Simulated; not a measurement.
# CuMo3: one candidate of a structure search, part 4 of 4

Where does this trial cell of CuMo3 go when cell and atoms are let free?

DFT PBE, scalar-relativistic, plane waves, PAW. Earlier steps stand in the parts before.

## (6) Final relaxation

The end of the coarse run is made exact in the group found at a tolerance of 0.06 Å and reduced to its primitive cell.

input.yaml reads:

```yaml
crystal:
  lattice:
    - [0.0, 3.1067511598, 3.1067511598]
    - [3.1067511598, 0.0, 3.1067511598]
    - [3.1067511598, 3.1067511598, 0.0]
  atoms:
    - { symbol: Cu, position: [0.0, 0.0, 0.0] }
    - { symbol: Mo, position: [0.25, 0.25, 0.25] }
    - { symbol: Mo, position: [0.75, 0.75, 0.75] }
    - { symbol: Mo, position: [0.5, 0.5, 0.5] }
basis:
  ecutwfc: 420
kpoints:
  mp_grid: { grid: [14, 14, 14] }
hamiltonian:
  xc: pbe
scf:
  occupations: { method: gaussian, width: 0.1 }
output:
  forces: true
  stress: true
  eigenvalues: true
  write_density: true
  write_potential: true
  elf: true
  volumetric_format: npy
relax:
  adjacent_minimum: "off"
  f_tol: 0.01
  max_steps: 80
  cell: { stress_tol: 0.05 }
```

On the command line:

```bash
$ dft run input.yaml --threads 1 --pin off --max-ram 2560MiB --backend cpu --events-out ev --progress --plain --runs-dir out
```

Standard output:

```text
Warning: RAYON_NUM_THREADS=1 ignored (pool sized by the plan → 1); use --threads N
Engine: dft, aarch64-unknown-linux-gnu
Pseudopotentials: kind: paw
Pseudopotential: Cu, paw, valence charge 19, recommended cutoff 420 eV (normal), Cu.paw
Pseudopotential: Mo, paw, valence charge 14, recommended cutoff 420 eV (normal), Mo.paw
Functional definition: PBE
  parameter kappa = 0.804
  parameter beta = 0.06672455060314922
  exchange = pbe_x(kappa = kappa, mu = beta*pi^2/3)
  correlation = pbe_c(beta = beta)
Crystal: 4 atoms, lattice volume = 59.972 Å³
Basis set: ecut = 420 eV, 1211 PW (Γ), exchange–correlation on 60×60×60 points (8 copies of the dense FFT grid, shifted against one another)
Bands: 37, of which v1, the nominal top of the filled ones, is band 31 counted from 1 (30 counted from 0)
Symmetry: 48 space group operations
Space group: Fm-3m (ITA 225), of the structure as read, at distance tolerance 3.9e-5 Å
k-points: 104 of 2744
Non-local potential: Cu, projectors of the file, l = 0: 3, l = 1: 2, l = 2: 3, l = 3: 1
Non-local potential: Mo, projectors of the file, l = 0: 3, l = 1: 2, l = 2: 2, l = 3: 1
PAW form: soft (Blöchl's): semilocal exchange-correlation on the pseudo side does not see the compensation charge
PAW one-centre angular grid: Cu, 590 points (default); XC on 64 Gauss nodes
PAW one-centre angular grid: Mo, 590 points (default); XC on 64 Gauss nodes
Initial density: superposition of atomic densities (neutral atoms: chi_scale 0, normalization atom), corrected by the library's trained network
Initial wavefunctions: pseudopotential atomic-orbital guess
Functional: x = pbe(κ = 0.804, μ = 0.2195149727645171), c = pbe(β = 0.06672455060314922)
SCF iter   1: F=—  HF=-21491.906449 eV  |F-HF|=—  |Δ(HF+E_count)|=         —  Δρ=3.77e-3  dr2=8.46e-3  ethr=1.77e-3  ⟨swp⟩=5.2  Hψ=12289  notcnv=0
preconditioner: auto → Kerker (q_TF=auto, 2.736 Å⁻¹)  [metal: Δε(μ)=0.014 eV  Ē_g=4.589 eV  σ=0.100 eV  W_gap=0.08  n_scr=14 (ndim 8)  ℏωp=25.8 eV  f_vac=0.000  D(μ)=5.37/eV (n_scr^D=58)]
SCF iter   2: F=—  HF=-21491.908648 eV  |F-HF|=—  |Δ(HF+E_count)|=   2.20e-3  Δρ=2.17e-3  dr2=2.77e-3  ethr=1.39e-5  ⟨swp⟩=2.1  Hψ=6825  notcnv=0
SCF iter   3: F=—  HF=-21491.908236 eV  |F-HF|=—  |Δ(HF+E_count)|=   4.12e-4  Δρ=2.98e-4  dr2=5.17e-5  ethr=4.55e-6  ⟨swp⟩=2.0  Hψ=5209  notcnv=0
SCF iter   4: F=—  HF=-21491.908228 eV  |F-HF|=—  |Δ(HF+E_count)|=   8.03e-6  Δρ=1.15e-4  dr2=6.70e-6  ethr=8.48e-8  ⟨swp⟩=2.0  Hψ=5811  notcnv=0
SCF iter   5: F=—  HF=-21491.908228 eV  |F-HF|=—  |Δ(HF+E_count)|=   2.10e-8  Δρ=3.82e-5  dr2=4.68e-7  ethr=1.10e-8  ⟨swp⟩=2.0  Hψ=5133  notcnv=0
SCF iter   6: F=—  HF=-21491.908228 eV  |F-HF|=—  |Δ(HF+E_count)|=   2.37e-7  Δρ=3.22e-5  dr2=5.45e-7  ethr=1.64e-10  ⟨swp⟩=11.0  Hψ=30303  notcnv=0
SCF iter   7: F=-21491.908228 eV  HF=-21491.908228 eV  |F-HF|=6.68e-8  |Δ(HF+E_count)|=   6.06e-8  Δρ=7.54e-6  dr2=3.77e-8  ethr=1.64e-10  ⟨swp⟩=5.8  Hψ=21690  notcnv=0
SCF 1 converged in 7 iterations: F = -21491.908228 eV  dr2 = 3.77e-8
relax step   1: F+E_penalty+E_count = -21491.90822792 eV  Δ(F+E_penalty+E_count) = +0.000e0 eV  max|allowed force component| = 3.469e-17 eV/Å  Δτ_max = 0.0000 Å  P = +0.064 GPa  Ω = 59.972 Å³  (7 SCF iters, dr2 threshold 1.00e-7 eV, accepted)
Crystal: 4 atoms, lattice volume = 60.011 Å³
Initial density: handed on by an earlier stage of this run
Initial wavefunctions: those handed on with the density
iter 1 solved again at ethr=2.98e-8 eV; its pass at ethr=3.10e-3 eV (dr2=1.82e-5 eV) is discarded
SCF iter   1: F=—  HF=-21491.908212 eV  |F-HF|=—  |Δ(HF+E_count)|=         —  Δρ=1.97e-4  dr2=1.79e-5  ethr=2.98e-8  ⟨swp⟩=2.5  Hψ=15563  notcnv=0
preconditioner: auto → Kerker (q_TF=auto, 2.736 Å⁻¹)  [metal: Δε(μ)=0.010 eV  Ē_g=4.565 eV  σ=0.100 eV  W_gap=0.06  n_scr=14 (ndim 8)  ℏωp=25.8 eV  f_vac=0.000  D(μ)=5.40/eV (n_scr^D=58)]
SCF iter   2: F=—  HF=-21491.908212 eV  |F-HF|=—  |Δ(HF+E_count)|=   2.55e-7  Δρ=3.28e-5  dr2=6.60e-7  ethr=2.93e-8  ⟨swp⟩=2.0  Hψ=4583  notcnv=0
SCF iter   3: F=—  HF=-21491.908212 eV  |F-HF|=—  |Δ(HF+E_count)|=   7.87e-7  Δρ=2.50e-5  dr2=4.14e-7  ethr=1.08e-9  ⟨swp⟩=2.0  Hψ=5549  notcnv=0
SCF iter   4: F=—  HF=-21491.908212 eV  |F-HF|=—  |Δ(HF+E_count)|=   2.72e-8  Δρ=6.55e-6  dr2=1.04e-8  ethr=6.78e-10  ⟨swp⟩=2.0  Hψ=4754  notcnv=0
iter 5 did not close the SCF: its close was put off for the readings that it lacked (scf_convergence_deferred on its scf_iter line)
SCF iter   5: F=-21491.908212 eV  HF=-21491.908212 eV  |F-HF|=1.20e-10  |Δ(HF+E_count)|=   1.11e-8  Δρ=1.10e-6  dr2=5.13e-10  ethr=1.71e-11  ⟨swp⟩=2.0  Hψ=6939  notcnv=0
SCF iter   6: F=-21491.908212 eV  HF=-21491.908212 eV  |F-HF|=1.82e-11  |Δ(HF+E_count)|=  2.00e-10  Δρ=2.26e-7  dr2=2.47e-11  ethr=1.00e-12  ⟨swp⟩=4.0  Hψ=17750  notcnv=0
SCF 2 converged in 6 iterations: F = -21491.908212 eV  dr2 = 2.47e-11
relax step   2: F+E_penalty+E_count = -21491.90821232 eV  Δ(F+E_penalty+E_count) = +1.560e-5 eV  max|allowed force component| = 1.573e-16 eV/Å  Δτ_max = 0.0000 Å  P = -0.080 GPa  Ω = 60.011 Å³  energy of the carried Pulay correction = -1.370e-5 eV  (6 SCF iters, dr2 threshold 1.03e-8 eV, rejected (line search))
Crystal: 4 atoms, lattice volume = 59.989 Å³
iter 1 solved again at ethr=8.36e-9 eV; its pass at ethr=3.10e-3 eV (dr2=5.10e-6 eV) is discarded
SCF iter   1: F=—  HF=-21491.908225 eV  |F-HF|=—  |Δ(HF+E_count)|=         —  Δρ=1.05e-4  dr2=5.03e-6  ethr=8.36e-9  ⟨swp⟩=2.4  Hψ=15489  notcnv=0
preconditioner: auto → Kerker (q_TF=auto, 2.736 Å⁻¹)  [metal: Δε(μ)=0.010 eV  Ē_g=4.566 eV  σ=0.100 eV  W_gap=0.06  n_scr=14 (ndim 8)  ℏωp=25.8 eV  f_vac=0.000  D(μ)=5.40/eV (n_scr^D=58)]
SCF iter   2: F=—  HF=-21491.908225 eV  |F-HF|=—  |Δ(HF+E_count)|=   1.01e-7  Δρ=1.87e-5  dr2=2.11e-7  ethr=8.24e-9  ⟨swp⟩=2.0  Hψ=4525  notcnv=0
SCF iter   3: F=—  HF=-21491.908225 eV  |F-HF|=—  |Δ(HF+E_count)|=   6.75e-8  Δρ=1.44e-5  dr2=1.31e-7  ethr=3.45e-10  ⟨swp⟩=2.0  Hψ=5622  notcnv=0
SCF iter   4: F=—  HF=-21491.908225 eV  |F-HF|=—  |Δ(HF+E_count)|=   1.10e-8  Δρ=3.35e-6  dr2=2.65e-9  ethr=2.14e-10  ⟨swp⟩=2.0  Hψ=4638  notcnv=0
SCF iter   5: F=—  HF=-21491.908225 eV  |F-HF|=—  |Δ(HF+E_count)|=   3.96e-9  Δρ=6.42e-7  dr2=1.66e-10  ethr=4.34e-12  ⟨swp⟩=2.0  Hψ=6983  notcnv=0
SCF iter   6: F=-21491.908225 eV  HF=-21491.908225 eV  |F-HF|=7.28e-12  |Δ(HF+E_count)|=  6.55e-11  Δρ=1.20e-7  dr2=4.83e-12  ethr=1.00e-12  ⟨swp⟩=5.0  Hψ=16278  notcnv=0
SCF 3 converged in 6 iterations: F = -21491.908225 eV  dr2 = 4.83e-12
relax step   3: F+E_penalty+E_count = -21491.90822531 eV  Δ(F+E_penalty+E_count) = +2.612e-6 eV  max|allowed force component| = 1.712e-16 eV/Å  Δτ_max = 0.0000 Å  P = -0.000 GPa  Ω = 59.989 Å³  energy of the carried Pulay correction = -6.106e-6 eV  (6 SCF iters, accepted)
Initial wavefunctions: pseudopotential atomic-orbital guess (no wavefunctions were taken with the density)
iter 1 solved again at ethr=5.37e-8 eV; its pass at ethr=3.10e-3 eV (dr2=3.27e-5 eV) is discarded
SCF iter   1: F=—  HF=-21491.908238 eV  |F-HF|=—  |Δ(HF+E_count)|=         —  Δρ=2.02e-6  dr2=8.78e-10  ethr=5.37e-8  ⟨swp⟩=3.0  Hψ=23360  notcnv=0
eigensolver tolerance schedule: the retry pair's looser diagonalisation over-reported the residual by 37292.85 of it (diagonalisation noise at 1.82 of the residual, at the tolerance the schedule requests for it); recorded, not acted on — ethr = c·dr2/N_el stays at c = 1.0e-1
preconditioner: auto → Kerker (q_TF=auto, 2.736 Å⁻¹)  [metal: Δε(μ)=0.010 eV  Ē_g=4.566 eV  σ=0.100 eV  W_gap=0.06  n_scr=14 (ndim 8)  ℏωp=25.8 eV  f_vac=0.000  D(μ)=5.39/eV (n_scr^D=58)]
SCF iter   2: F=—  HF=-21491.908240 eV  |F-HF|=—  |Δ(HF+E_count)|=   1.37e-6  Δρ=1.07e-6  dr2=2.03e-10  ethr=1.44e-12  ⟨swp⟩=3.0  Hψ=8547  notcnv=0
SCF iter   3: F=—  HF=-21491.908240 eV  |F-HF|=—  |Δ(HF+E_count)|=  2.91e-11  Δρ=5.04e-7  dr2=4.11e-11  ethr=1.00e-12  ⟨swp⟩=2.0  Hψ=4368  notcnv=0
iter 4 did not close the SCF: its close was put off for the readings that it lacked (scf_convergence_deferred on its scf_iter line)
SCF iter   4: F=-21491.908240 eV  HF=-21491.908240 eV  |F-HF|=3.64e-12  |Δ(HF+E_count)|=  2.18e-11  Δρ=2.08e-7  dr2=6.64e-12  ethr=1.00e-12  ⟨swp⟩=1.0  Hψ=3848  notcnv=0
iter 5 did not close the SCF: its close was put off for the readings that it lacked (scf_convergence_deferred on its scf_iter line)
SCF iter   5: F=-21491.908240 eV  HF=-21491.908240 eV  |F-HF|=7.28e-12  |Δ(HF+E_count)|=    0.00e0  Δρ=1.89e-8  dr2=1.06e-13  ethr=1.00e-12  ⟨swp⟩=1.0  Hψ=3848  notcnv=0
iter 6 did not close the SCF: its close was put off for the readings that it lacked (scf_convergence_deferred on its scf_iter line)
SCF iter   6: F=-21491.908240 eV  HF=-21491.908240 eV  |F-HF|=7.28e-12  |Δ(HF+E_count)|=  7.28e-12  Δρ=2.99e-8  dr2=3.62e-13  ethr=1.00e-12  ⟨swp⟩=1.0  Hψ=3848  notcnv=0
iter 7 did not close the SCF: its close was put off for the readings that it lacked (scf_convergence_deferred on its scf_iter line)
SCF iter   7: F=-21491.908240 eV  HF=-21491.908240 eV  |F-HF|=0.00e0  |Δ(HF+E_count)|=    0.00e0  Δρ=1.14e-8  dr2=5.54e-14  ethr=1.00e-12  ⟨swp⟩=1.0  Hψ=3848  notcnv=0
SCF iter   8: F=-21491.908240 eV  HF=-21491.908240 eV  |F-HF|=0.00e0  |Δ(HF+E_count)|=  7.28e-12  Δρ=6.23e-9  dr2=1.50e-14  ethr=1.00e-12  ⟨swp⟩=2.0  Hψ=11226  notcnv=0
SCF 4 converged in 8 iterations: F = -21491.908240 eV  dr2 = 1.50e-14
relax step   4: F+E_penalty+E_count = -21491.90823964 eV  Δ(F+E_penalty+E_count) = -1.433e-5 eV  max|allowed force component| = 1.619e-16 eV/Å  Δτ_max = 0.0000 Å  P = -0.001 GPa  Ω = 59.989 Å³  stress off target by 6.49e-4 GPa  SCF on the basis re-selected at this cell (its energy is not comparable with the rows above)  (8 SCF iters)
basis re-selected at this cell: Δ(F+E_penalty+E_count) = -1.433e-5 eV, ΔP = -0.000 GPa vs the last step (what re-selecting the basis moved, of the pressure what is left beyond the Pulay correction that the steps carried, after the strain that the cell walked since its last selection, with what the two solves' SCF thresholds leave and, on support functions, any second-order correction that the steps lacked; it is no measure of the basis error at this ecutwfc). This SCF's stress stands 6.49e-4 GPa from its target on what of the cell is left free (relax.cell.stress_tol is 5.00e-2 GPa) and its largest allowed force component is 1.62e-16 eV/Å (relax.f_tol is 1.00e-2 eV/Å): within both
SCF converged after 8 iterations
Free energy (F): -21491.908240 eV
Harris-Foulkes:  -21491.908240 eV  (|F-HF|=0.00e0)
Internal energy: -21491.881265 eV  (E = F + TS)
E sigma→0 (E₀):  -21491.894752 eV
Entropy (-TS):   -0.026974 eV (-6.744 meV/atom)
Fermi energy:    19.601524 eV
--- Per-component energies (eV) ---
  E_band       = -528.542714
  E_kinetic    = 1621.020608
  E_local      = -6914.026205  (includes V_loc(G=0)·N_el)
  E_nonlocal   = 814.022293
  E_hartree    = 2813.749759
  E_xc         = -639.772333
  E_vxc        = -802.263449  (∫ρ·V_xc dr)
  E_paw        = -11261.955492  (= ΣΔE_a)
  E_vpaw       = -874.795871  (= ΣTr[D̂ρ^β])
  E_aug_tail   = 0.000384  (compensation charges beyond the density's cutoff)
  E_ewald      = -7924.920278
  E_smearing   = -0.026974  (= −TS)
  E_closure    = 0.000000  (closes the sum)
  Σ components = -21491.908240   (vs F -21491.908240, Δ=0.00e0)
--- Forces (eV/Å), atoms counted from 1 ---
  atom   1  Cu    -0.00000000     0.00000000    -0.00000000
  atom   2  Mo     0.00000000     0.00000000     0.00000000
  atom   3  Mo    -0.00000000    -0.00000000    -0.00000000
  atom   4  Mo     0.00000000    -0.00000000     0.00000000
  max |Σ_I F_I| component: 2.78e-17 eV/Å
--- Stress (GPa, compression-positive) ---
       -0.000649      -0.000000      -0.000000
       -0.000000      -0.000649      -0.000000
       -0.000000      -0.000000      -0.000649
  P = ⅓ Tr σ = -0.0006 GPa (-0.006 kbar)
--- Band table (eV; the first three rows and the last of 104) ---
  k-point 0: bands = ["-93.3770", "-50.7325", "-50.7325", "-50.7325", "-41.4074", "-41.2070", "-41.0102", "-15.6256", "-15.6256", "-15.6256", "-15.4623", "-15.4623", "-15.4623", "-14.8604", "-14.8604", "-14.8604", "12.0207", "14.6252", "14.6252", "16.1915", "16.1915", "16.1915", "16.6641", "16.6641", "16.6641", "17.7592", "17.7592", "17.9824", "17.9824", "17.9824", "21.9590", "21.9590", "22.1568", "22.1568", "22.1568", "22.4475", "22.4475"]
  k-point 1: bands = ["-93.3770", "-50.7325", "-50.7325", "-50.7325", "-41.4036", "-41.2079", "-41.0132", "-15.6488", "-15.6379", "-15.6379", "-15.4513", "-15.4513", "-15.4288", "-14.8711", "-14.8589", "-14.8589", "12.1007", "14.6691", "14.6691", "16.1016", "16.1707", "16.1707", "16.6640", "16.6640", "16.6728", "17.7899", "17.7899", "17.9783", "17.9783", "18.0513", "21.8773", "21.9087", "21.9087", "21.9815", "21.9815", "22.5433", "22.5433"]
  k-point 2: bands = ["-93.3770", "-50.7325", "-50.7324", "-50.7324", "-41.3925", "-41.2106", "-41.0220", "-15.6858", "-15.6662", "-15.6662", "-15.4266", "-15.4266", "-15.3647", "-14.8995", "-14.8549", "-14.8549", "12.3345", "14.7980", "14.7980", "15.9088", "16.1246", "16.1246", "16.6593", "16.6593", "16.6844", "17.7583", "17.7583", "18.0775", "18.0775", "18.1821", "21.2069", "21.5528", "21.5528", "21.9017", "21.9017", "22.6122", "22.6122"]
  k-point 103: bands = ["-93.3770", "-50.7326", "-50.7325", "-50.7325", "-41.2462", "-41.2407", "-41.1411", "-15.9453", "-15.7566", "-15.6376", "-15.5008", "-15.1893", "-15.1819", "-14.9383", "-14.8777", "-14.8106", "14.3387", "15.0875", "15.3087", "15.4009", "16.1487", "16.3530", "16.4038", "16.6635", "17.3489", "17.7796", "17.8144", "18.0570", "18.5282", "18.8784", "19.2537", "20.5590", "20.7932", "21.3679", "21.7244", "21.9091", "22.1584"]
--- Relaxed structure (3 steps of the walk, 2 accepted, 1 SCFs on fresh bases) ---
  F+E_penalty+E_count = -21491.90823964 eV   max|allowed force component| = 1.619e-16 eV/Å   (the final SCF, on the basis selected at the relaxed cell)
  cell:  # Å, volume = 59.9894 Å³
    - [-1.7515341363078592e-35, 3.107050013051477, 3.107050013051477]
    - [3.107050013051477, 4.776911280839614e-36, 3.107050013051477]
    - [3.107050013051477, 3.107050013051477, 1.2738430082238974e-35]
  atoms:
    - { symbol: Cu, position: [3.723138358089785e-36, -2.8150558317264225e-36, -1.5437402948177157e-36] }
    - { symbol: Mo, position: [0.24999999999999997, 0.24999999999999997, 0.24999999999999997] }
    - { symbol: Mo, position: [0.7499999999999999, 0.7499999999999999, 0.7499999999999999] }
    - { symbol: Mo, position: [0.49999999999999994, 0.49999999999999994, 0.49999999999999994] }
```

Run time: 50 s. Hardware: 1 thread of Arm Neoverse V1, shared host; peak memory 0.47 GiB.

The steps of the relaxation:

| step | E - E(step 1) (eV/cell) | largest force component (eV/Å) | pressure (GPa) | volume (Å³) |
| --- | --- | --- | --- | --- |
| 1 | 0.0000 | 0.0000 | 0.06 | 59.97 |
| 2 | 0.0000 | 0.0000 | -0.08 | 60.01 |
| 3 | 0.0000 | 0.0000 | 0.00 | 59.99 |
| 4 | 0.0000 | 0.0000 | 0.00 | 59.99 |

Step 1 is the start. Step 4 repeats the geometry before it on a plane-wave basis chosen anew for that cell, so its energy need not be comparable with the rows above. Step 2 was tried and not accepted.

Lengths and angles in the start's conventional setting:

|  | before | after | change |
| --- | --- | --- | --- |
| a (Å) | 6.214 | 6.214 | 0.0 % |
| b (Å) | 6.214 | 6.214 | 0.0 % |
| c (Å) | 6.214 | 6.214 | 0.0 % |
| volume (Å³/atom) | 14.99 | 15.00 | 0.0 % |
| shortest distance (Å) | 2.691 | 2.691 | 0.0 % |
| space group (0.01 Å) | Fm-3m | Fm-3m | same |

Forces and stress were held to the start's 48 operations: a distortion of lower symmetry was not tested.

Axes a, b and c in the maps are those of this run's conventional cell (a, b, c = 6.214, 6.214, 6.214 Å).

Density in a lattice plane of the grid's cell (edges 6.21 and 6.21 Å, at 0.000 of the third edge), which holds Cu and Mo.

Ten even steps from '0' (0.21 e/Å³) to '9' (69.81 e/Å³):
```
420000000000000000000002
000000000000000000000000
000000000000000000000000
000000000000000000000000
000000000000000000000000
000000000000000000000000
000000000000000000000000
000000000000000000000000
000000000002420000000000
000000000015951000000000
000000000002420000000000
000000000000000000000000
000000000000000000000000
000000000000000000000000
000000000000000000000000
000000000000000000000000
000000000000000000000000
000000000000000000000000
420000000000000000000002
951000000000000000000015
```
Columns run along the first of these edges and rows up along the second, over one cell in 24 and 20 even steps from the bottom left corner. Atoms in the plane (fractional): Cu at (0.00, 0.00), Cu at (0.50, 0.50), Mo at (0.00, 0.50), Mo at (0.50, 0.00).

ELF in the same plane.

Values, 12 rows by 12 columns:
```
0.37 0.20 0.24 0.39 0.21 0.62 0.67 0.62 0.21 0.39 0.24 0.20
0.18 0.24 0.35 0.41 0.40 0.21 0.14 0.21 0.40 0.41 0.35 0.24
0.31 0.39 0.41 0.35 0.41 0.39 0.31 0.39 0.41 0.35 0.41 0.39
0.14 0.21 0.40 0.41 0.35 0.24 0.18 0.24 0.35 0.41 0.40 0.21
0.67 0.62 0.21 0.39 0.24 0.20 0.37 0.20 0.24 0.39 0.21 0.62
0.25 0.67 0.14 0.31 0.18 0.37 0.93 0.37 0.18 0.31 0.14 0.67
0.67 0.62 0.21 0.39 0.24 0.20 0.37 0.20 0.24 0.39 0.21 0.62
0.14 0.21 0.40 0.41 0.35 0.24 0.18 0.24 0.35 0.41 0.40 0.21
0.31 0.39 0.41 0.35 0.41 0.39 0.31 0.39 0.41 0.35 0.41 0.39
0.18 0.24 0.35 0.41 0.40 0.21 0.14 0.21 0.40 0.41 0.35 0.24
0.37 0.20 0.24 0.39 0.21 0.62 0.67 0.62 0.21 0.39 0.24 0.20
0.93 0.37 0.18 0.31 0.14 0.67 0.25 0.67 0.14 0.31 0.18 0.37
```
Columns run along the first of these edges and rows up along the second, over one cell in 12 and 12 even steps from the bottom left corner. Atoms in the plane (fractional): Cu at (0.00, 0.00), Cu at (0.50, 0.50), Mo at (0.00, 0.50), Mo at (0.50, 0.00).

Both are smooth fields of the valence electrons: close to the nuclei they are not physical.

## (7) What came out

This closing draws on all 4 parts. Changes of volume or cell count from the first structure of part 1.

```
                              quantity                                                                      value
symmetry at the end (tolerance 0.05 Å)                                                space group Fm-3m (No. 225)
                     conventional cell  a = 6.214 Å, b = 6.214 Å, c = 6.214 Å, α = 90.00°, β = 90.00°, γ = 90.00°
                                volume                                                              15.00 Å³/atom
              energy over the elements                                                              +0.34 eV/atom
                       gap on the mesh                                                               none (metal)
```

In words: The space group Fm-3m (No. 225) is kept, and the volume per atom shrinks by 20.7 % from the first guess. The formation energy is positive, so the separate elements lie lower. No finished test with a distortion of lower symmetry is shown, so the end may be a saddle point. Other magnetic orders were not searched.
